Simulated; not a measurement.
# Rb3Sb: the cost of one run

Program: an electronic-structure code. Level of theory: DFT PBE, scalar-relativistic, plane waves, PAW. These are calculated values, not measurements.

1 further run of the same task is left out (it didn't finish).

**1. The starting structure**

Symmetry: Pm-3m, No. 221, cubic system. The conventional cell has a = 5.191 Å, b = 5.191 Å, c = 5.191 Å, α = 90.00°, β = 90.00°, γ = 90.00°. Rb (site symmetry 4/mmm) is surrounded by 8 Rb at 3.67 Å and 4 Sb at 3.67 Å. Around Sb (site symmetry m-3m) lie 12 Rb at 3.67 Å.

Coordinates:

```cif
data_structure
_symmetry_space_group_name_H-M 'P 1'
_symmetry_Int_Tables_number 1
_cell_length_a 5.1907
_cell_length_b 5.1907
_cell_length_c 5.1907
_cell_angle_alpha 90.000
_cell_angle_beta 90.000
_cell_angle_gamma 90.000
_cell_volume 139.85
loop_
_atom_site_label
_atom_site_type_symbol
_atom_site_fract_x
_atom_site_fract_y
_atom_site_fract_z
_atom_site_occupancy
Rb1 Rb 0.50000 0.50000 0.00000 1
Rb2 Rb 0.50000 0.00000 0.50000 1
Rb3 Rb 0.00000 0.50000 0.50000 1
Sb1 Sb 0.00000 0.00000 0.00000 1
```

The cell is invented: species swapped into a database cell of CuAu3 (Pm-3m, No. 221), with Sb on the Cu sites and Rb on the Au sites. The dimensions are guesses.

**2. The guess as it stands, on a coarse mesh**

The input, input.yaml:

```yaml
crystal:
  lattice:
    - [5.19066786, 0.0, 0.0]
    - [0.0, 5.19066786, 0.0]
    - [0.0, 0.0, 5.19066786]
  atoms:
    - { symbol: Rb, position: [0.5, 0.5, 0.0] }
    - { symbol: Rb, position: [0.5, 0.0, 0.5] }
    - { symbol: Rb, position: [0.0, 0.5, 0.5] }
    - { symbol: Sb, position: [0.0, 0.0, 0.0] }
basis:
  ecutwfc: 420
kpoints:
  mp_grid: { grid: [4, 4, 4] }
hamiltonian:
  xc: pbe
scf:
  occupations: { method: gaussian, width: 0.1 }
  lower_state_search: "off"
output:
  forces: true
  stress: true
  eigenvalues: true
```

Run with:

```sh
dft run input.yaml --threads 1 --pin off --max-ram 2048MiB --backend cpu --events-out ev --progress --plain --runs-dir out
```

What time and memory should one allow on 1 thread of Arm Neoverse V2, shared host?

About 2.4 s, with a peak of 0.35 GiB.
